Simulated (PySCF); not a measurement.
# C2H6BF3Te: NMR shieldings, part 2 of 2

PySCF 2.14.0. Atoms count from 0. The steps go on from the part before.

## 6. NMR shieldings: BHandHLYP/pcJ-1 Te:dyall-v2z (BHandHLYP), spin–orbit

What the job is given:

```
{"job": {"kind": "hnmr", "xc": "BHandHLYP", "basis": {"default": "pcJ-1", "Te": "dyall-v2z"}, "rel": "so"}, "charge": 0, "multiplicity": 1}
C     -1.685913    -0.703535     0.254030
Te     0.151146    -0.265245     1.263871
C      1.394672    -1.245393    -0.178344
B      0.314856     2.005427    -0.000022
F      0.183421     1.531836    -1.256839
F     -0.746647     2.641545     0.516512
F      1.531685     2.432833     0.357027
H     -1.570423    -0.395873    -0.792802
H     -2.469011    -0.100429     0.731614
H     -1.922877    -1.771092     0.337276
H      2.437662    -1.030862     0.088782
H      1.216159    -2.327310    -0.162097
H      1.165045    -0.810479    -1.159065
```

Level: BHandHLYP/pcJ-1 Te:dyall-v2z GIAO NMR shielding, X2C with spin-orbit coupling, screened-nuclear two-electron part, Gaussian nuclei, gas phase.

Standard output:

```text
spin-free SCF
coarse grid: 54304 points
cycle   1  E = -7198.2105328107  dE =  1.894e-01  |g| = 8.059e-01  |ddm| = 2.946e+00
cycle   2  E = -7198.2186334527  dE = -8.101e-03  |g| = 8.436e-01  |ddm| = 7.975e-01
cycle   3  E = -7198.3124088691  dE = -9.378e-02  |g| = 3.518e-02  |ddm| = 3.591e-01
cycle   4  E = -7198.3126406988  dE = -2.318e-04  |g| = 1.527e-02  |ddm| = 4.597e-02
cycle   5  E = -7198.3126630457  dE = -2.235e-05  |g| = 3.874e-03  |ddm| = 1.235e-02
cycle   6  E = -7198.3126646918  dE = -1.646e-06  |g| = 1.059e-03  |ddm| = 3.549e-03
final grid: 114712 points
cycle   7  E = -7198.3128958423  dE = -1.129e-06  |g| = 1.045e-03  |ddm| = 1.844e-03
cycle   8  E = -7198.3128958264  dE =  1.592e-08  |g| = 1.083e-03  |ddm| = 1.373e-03
cycle   9  E = -7198.3128960094  dE = -1.830e-07  |g| = 4.898e-05  |ddm| = 7.253e-04
cycle  10  E = -7198.3128960099  dE = -5.384e-10  |g| = 2.143e-05  |ddm| = 5.778e-05
converged SCF energy = -7198.3128960099
two-component SCF
cycle   1  E = -7197.4852000175  dE = -7.197e+03  |FDS-SDF| = 1.134e+02
cycle   2  E = -7199.3963817218  dE = -1.911e+00  |FDS-SDF| = 7.288e-01
cycle   3  E = -7199.3985963209  dE = -2.215e-03  |FDS-SDF| = 2.728e-02
cycle   4  E = -7199.3987501353  dE = -1.538e-04  |FDS-SDF| = 7.352e-03
cycle   5  E = -7199.3987907418  dE = -4.061e-05  |FDS-SDF| = 4.149e-03
cycle   6  E = -7199.3988064444  dE = -1.570e-05  |FDS-SDF| = 1.686e-03
cycle   7  E = -7199.3988113298  dE = -4.885e-06  |FDS-SDF| = 4.222e-04
cycle   8  E = -7199.3988114996  dE = -1.698e-07  |FDS-SDF| = 1.652e-04
cycle   9  E = -7199.3988115294  dE = -2.975e-08  |FDS-SDF| = 7.337e-05
converged, E = -7199.3988115294

Field gradients (au) and densities at the nuclei (bohr^-3)
atom        Vxx        Vyy        Vzz        centre      nuclear mean
  0 C     -0.1113    -0.1370     0.2483        125.708        125.705
  1 Te     1.8649     6.7394    -8.6044     224841.933     218017.127
  2 C     -0.1067    -0.1416     0.2483        125.708        125.706
  3 B     -0.0933    -0.1075     0.2008         70.649         70.649
  4 F     -0.5499    -1.0174     1.5673        449.071        449.051
  5 F     -0.5760    -1.0086     1.5846        449.078        449.059
  6 F     -0.5769    -1.0075     1.5844        449.077        449.058
  7 H     -0.1372    -0.1436     0.2807          0.472          0.472
  8 H     -0.1368    -0.1473     0.2841          0.472          0.472
  9 H     -0.1409    -0.1464     0.2874          0.475          0.475
 10 H     -0.1371    -0.1475     0.2846          0.473          0.473
 11 H     -0.1408    -0.1466     0.2875          0.475          0.475
 12 H     -0.1370    -0.1428     0.2798          0.471          0.471
without picture change
  1 Te                          -9.3538                    485404.683

Core orbital energies (eV)
atom   shell        mean    spread
  1 Te 1s       -31770.349   0.000
  1 Te 2s        -4921.094   0.000
  1 Te 3s        -1000.526   0.000
  1 Te 4s         -179.216   0.000
  1 Te 5s          -20.693   0.000
  1 Te 2p1/2     -4604.948   0.000
  1 Te 2p3/2     -4329.733   0.023
  1 Te 3p1/2      -869.927   0.000
  1 Te 3p3/2      -817.730   0.073
  1 Te 4p1/2      -133.189   0.000
  1 Te 4p3/2      -123.186   0.178
  1 Te 3d3/2      -588.423   0.079
  1 Te 3d5/2      -577.659   0.104
  1 Te 4d3/2       -48.842   0.249
  1 Te 4d5/2       -47.293   0.324

Shielding tensors (ppm)
atom      isotropic    diamagn.    paramagn.     s11        s22        s33       span
  0 C       198.68      251.73      -53.05     177.21     189.76     229.08      51.87
  1 Te     4112.76     4969.88     -857.11    3610.49    4122.44    4605.37     994.88
  2 C       198.60      251.66      -53.06     177.46     189.90     228.44      50.98
  3 B       102.26      186.62      -84.36      93.93     102.90     109.96      16.02
  4 F       325.72      469.86     -144.13     249.16     347.81     380.20     131.04
  5 F       311.95      467.03     -155.08     225.15     330.28     380.42     155.27
  6 F       310.09      466.33     -156.24     222.16     329.10     379.00     156.84
  7 H        29.28       31.16       -1.88      22.26      27.83      37.75      15.49
  8 H        29.76       30.33       -0.57      23.31      25.77      40.19      16.87
  9 H        29.52       30.39       -0.86      22.34      26.25      39.98      17.64
 10 H        29.81       30.25       -0.44      23.50      25.50      40.43      16.93
 11 H        29.57       30.41       -0.84      22.43      26.28      39.99      17.56
 12 H        29.20       30.99       -1.79      21.91      28.13      37.57      15.67
```

Wall time 8.1 min (1 thread of Arm Neoverse V2, shared host); peak memory 2.1 GiB.

From this job:

```tsv
quantity	value
energy from spin-orbit coupling	-1.0859 Eh
```

## 7. Shieldings side by side

```tsv
run	Te1	F5	F6	F4	B3	C2	C0	time
step 3, PBE/pcJ-1 Te:dyall-v2z (PBE), spin–orbit	3832.4	283.2	281.6	297.3	92.4	189.4	189.5	2.3 min
step 4, KT2/pcJ-1 Te:dyall-v2z (KT2), spin–orbit	3974.6	289.0	287.6	303.6	101.1	195.8	195.9	2.1 min
step 5, B3LYP/pcJ-1 Te:dyall-v2z (B3LYP), spin–orbit	3885.6	296.3	294.5	310.6	95.2	191.1	191.2	7.7 min
step 6, BHandHLYP/pcJ-1 Te:dyall-v2z (BHandHLYP), spin–orbit	4112.8	312.0	310.1	325.7	102.3	198.6	198.7	8.1 min
```

## 8. Summary of results

What follows sums up all 2 parts.

| quantity | value |
| --- | --- |
| point group | C1 |
| rotational constants (main isotopes) | 2.15, 1.03, 0.98 GHz |
| energy from spin-orbit coupling (step 3, PBE/pcJ-1 Te:dyall-v2z (PBE), spin–orbit) | -1.0892 Eh |
| shieldings (step 3, PBE/pcJ-1 Te:dyall-v2z (PBE), spin–orbit) | C0 189.5, Te1 3832.4, C2 189.4, B3 92.4, F4 297.3, F5 283.2, F6 281.6 ppm |
| energy from spin-orbit coupling (step 4, KT2/pcJ-1 Te:dyall-v2z (KT2), spin–orbit) | -1.0899 Eh |
| shieldings (step 4, KT2/pcJ-1 Te:dyall-v2z (KT2), spin–orbit) | C0 195.9, Te1 3974.6, C2 195.8, B3 101.1, F4 303.6, F5 289.0, F6 287.6 ppm |
| energy from spin-orbit coupling (step 5, B3LYP/pcJ-1 Te:dyall-v2z (B3LYP), spin–orbit) | -1.0886 Eh |
| shieldings (step 5, B3LYP/pcJ-1 Te:dyall-v2z (B3LYP), spin–orbit) | C0 191.2, Te1 3885.6, C2 191.1, B3 95.2, F4 310.6, F5 296.3, F6 294.5 ppm |
| energy from spin-orbit coupling (step 6, BHandHLYP/pcJ-1 Te:dyall-v2z (BHandHLYP), spin–orbit) | -1.0859 Eh |
| shieldings (step 6, BHandHLYP/pcJ-1 Te:dyall-v2z (BHandHLYP), spin–orbit) | C0 198.7, Te1 4112.8, C2 198.6, B3 102.3, F4 325.7, F5 312.0, F6 310.1 ppm |

What this shows: Over 14 steps the energy fell by 0.123 eV; of the close pairs, Te1–B3 changed most, 2.445 to 2.604 Å. No frequency check was run at this level, so the end point may be a saddle. In step 3, Te1 has the widest tensor, 941 ppm. Te1 moves most between the runs, by 280 ppm; the labels say what changes from run to run.
